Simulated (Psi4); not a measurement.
**M06-2X/def2-TZVPP (core potential, sweep point 4) run of SnH2F2 (SMILES [F][SnH2][F])**

What is the vertical singlet–triplet gap of SnH2F2 at M06-2X/def2-TZVPP (core potential, sweep point 4)? The job is set up through a Python script.

Program for the calculation: Psi4 1.11.

## Step 1: The structure to begin with

The species is SnH2F2 (5 atoms), meant as a singlet with charge 0. SMILES: `[F][SnH2][F]`. Geometry: relaxed at PBE0-D4/def2-TZVP.

Bond lengths: F1–Sn2 1.909 Å, Sn2–F3 1.909 Å, Sn2–H4 1.692 Å, Sn2–H5 1.692 Å. Angles: F1–Sn2–F3 103.3°, F1–Sn2–H4 107.1°, F1–Sn2–H5 107.1°, F3–Sn2–H4 107.1°, F3–Sn2–H5 107.1°, H4–Sn2–H5 123.6°.

## Step 2: The energy at M06-2X/def2-TZVPP (core potential, sweep point 4)

f2h2sn.py reads:

```python
import psi4

psi4.set_memory('1600 MB')
psi4.set_num_threads(1)
psi4.set_output_file('psi4.out', False)

mol = psi4.geometry("""
F     -0.64912092    -0.67330942     3.29076907
Sn     0.24358570    -0.13832795    -0.16289439
F     -2.32663080     2.09891881    -1.34624089
H     -0.16516206    -2.92359529    -1.68015550
H      2.99181440     1.49685206    -0.17952398
units bohr
symmetry c1
""")

options = {'basis': 'def2-TZVPP', 'reference': 'rks', 'puream': True, 'scf_type': 'pk', 'dft_radial_points': 99, 'dft_spherical_points': 590}
psi4.set_options(options)

result = psi4.energy("m06-2x")
print(f'm06-2x energy: {result:.10f} Eh')
```

On the command line:

```
$ python f2h2sn.py
```

psi4.out:

```text
[...]
    !!!  WARNING: ECP capability is in beta. Please check occupations closely.  !!!
[...]
  Running in c1 symmetry.
[...]
  Nuclear repulsion =  144.609737176078340
[...]
  Multiplicity = 1
[...]
  Nalpha       = 21
  Nbeta        = 21
[...]
    Number of basis functions: 140
[...]
 WARNING: Atomic UHF is not converging! Try casting from a smaller basis or call Rob at CCMST.
   -------------------------
[...]
   @RKS iter   1:  -415.03050810655230   -1.68138e+00   5.00896e-03 DIIS/ADIIS
[...]
   @RKS iter   8:  -415.19257836383559   -6.23815e-08   6.35020e-07 DIIS
[...]
    Orbital Energies [Eh]
    ---------------------
    Doubly Occupied:
       1A    -25.205267     2A    -25.205260     3A     -5.378150
       4A     -3.694539     5A     -3.693770     6A     -3.690904
       7A     -1.305551     8A     -1.295838     9A     -1.205844
      10A     -1.204370    11A     -1.201807    12A     -1.192146
      13A     -1.174461    14A     -0.621632    15A     -0.516145
      16A     -0.510815    17A     -0.508352    18A     -0.488511
      19A     -0.480446    20A     -0.460554    21A     -0.412975
[...]
  @RKS Final Energy:  -415.19257836383559
   => Energetics <=
    Nuclear Repulsion Energy =            144.6097371760783403
    One-Electron Energy =                -944.9458133609959987
    Two-Electron Energy =                 404.3112168805836291
    DFT Exchange-Correlation Energy =     -19.1677190595016356
    Empirical Dispersion Energy =           0.0000000000000000
    VV10 Nonlocal Energy =                  0.0000000000000000
    Total Energy =                       -415.1925783638355938
[...]
 Multipole Moments:
 ------------------------------------------------------------------------------------
     Multipole            Electronic (a.u.)      Nuclear  (a.u.)        Total (a.u.)
 ------------------------------------------------------------------------------------
 L = 1.  Multiply by 2.5417464519 to convert [e a0] to [Debye]
 Dipole X            :         13.2669019          -12.1669827            1.0999192
 Dipole Y            :         -6.5215374            5.9808578           -0.5406796
 Dipole Z            :         -8.6977109            7.9766790           -0.7210319
 Magnitude           :                                                    1.4219859
[...]
```

Standard output:

```text
m06-2x energy: -415.1925783638 Eh
```

It took 19 s on 1 thread of Intel Xeon 6975P-C (Granite Rapids), shared host; peak memory 1.1 GiB.

## Step 3: The triplet at the same level

calc.py reads:

```python
import psi4

psi4.set_memory(1600000000)
psi4.set_num_threads(1)
psi4.core.set_output_file('psi4.out', False)

m = psi4.geometry("""
0 3
F     -0.64912092    -0.67330942     3.29076907
Sn     0.24358570    -0.13832795    -0.16289439
F     -2.32663080     2.09891881    -1.34624089
H     -0.16516206    -2.92359529    -1.68015550
H      2.99181440     1.49685206    -0.17952398
units bohr
symmetry c1
""")

psi4.set_options(dict(reference='uks', puream=True, scf_type='pk', dft_radial_points=99, dft_spherical_points=590, maxiter=100))

result, w = psi4.energy('m06-2x/def2-TZVPP', return_wfn=True)
print('E =', round(result, 9))
```

On the command line:

```
$ python calc.py
```

psi4.out:

```text
[...]
    !!!  WARNING: ECP capability is in beta. Please check occupations closely.  !!!
[...]
  Running in c1 symmetry.
[...]
  Nuclear repulsion =  144.609737176078340
[...]
  Multiplicity = 3
[...]
  Nalpha       = 22
  Nbeta        = 20
[...]
    Number of basis functions: 140
[...]
 WARNING: Atomic UHF is not converging! Try casting from a smaller basis or call Rob at CCMST.
   -------------------------
[...]
   @UKS iter   1:  -414.70075484814390   -1.35163e+00   5.62698e-03 ADIIS/DIIS
[...]
   @UKS iter  21:  -414.93506801817159   -8.44011e-07   7.32758e-07 DIIS
[...]
   @S^2 Observed:                2.008200036E+00
[...]
    Orbital Energies [Eh]
    ---------------------
    Alpha Occupied:
       1A    -25.213298     2A    -25.213138     3A     -5.378260
       4A     -3.698378     5A     -3.688425     6A     -3.687966
       7A     -1.311717     8A     -1.304742     9A     -1.211916
      10A     -1.205634    11A     -1.204771    12A     -1.196092
      13A     -1.172411    14A     -0.658656    15A     -0.539792
      16A     -0.527927    17A     -0.527345    18A     -0.500170
      19A     -0.490450    20A     -0.487910    21A     -0.477479
      22A     -0.168237
    Alpha Virtual:
      23A     -0.014814    24A     -0.005420    25A      0.068326
[...]
  @UKS Final Energy:  -414.93506801817159
   => Energetics <=
    Nuclear Repulsion Energy =            144.6097371760783403
    One-Electron Energy =                -944.5417297656917981
    Two-Electron Energy =                 404.1573103600982790
    DFT Exchange-Correlation Energy =     -19.1603857886564981
    Empirical Dispersion Energy =           0.0000000000000000
    VV10 Nonlocal Energy =                  0.0000000000000000
    Total Energy =                       -414.9350680181715916
  UHF NO Occupations:
  HONO-2 :   20  A 1.9973222
  HONO-1 :   21  A 1.0000000
[...]
 Multipole Moments:
 ------------------------------------------------------------------------------------
     Multipole            Electronic (a.u.)      Nuclear  (a.u.)        Total (a.u.)
 ------------------------------------------------------------------------------------
 L = 1.  Multiply by 2.5417464519 to convert [e a0] to [Debye]
 Dipole X            :         13.1082938          -12.1669827            0.9413111
 Dipole Y            :         -6.4436883            5.9808578           -0.4628305
 Dipole Z            :         -8.5907692            7.9766790           -0.6140902
 Magnitude           :                                                    1.2154774
[...]
```

The script printed:

```text
E = -414.935068018
```

Wall time 58 s (1 thread of Intel Xeon 6975P-C (Granite Rapids), shared host); peak memory 1.1 GiB.

## Step 4: What came out

At M06-2X/def2-TZVPP (core potential, sweep point 4):

| quantity | value |
| --- | --- |
| singlet: total energy | -415.19258 Eh |
| singlet: dipole moment | 3.61 D |
| singlet: HOMO energy | -11.24 eV |
| singlet: LUMO energy | -0.23 eV |
| singlet: HOMO–LUMO gap | 11.01 eV |
| triplet: total energy | -414.93507 Eh |
| triplet: dipole moment | 3.09 D |
| triplet: HOMO energy (highest over α and β) | -4.58 eV |
| triplet: ⟨S²⟩ | 2.008 |
| vertical energy of the triplet above the singlet | 7.007 eV |

At this shape the triplet lies 7.01 eV (676 kJ/mol) above the singlet.
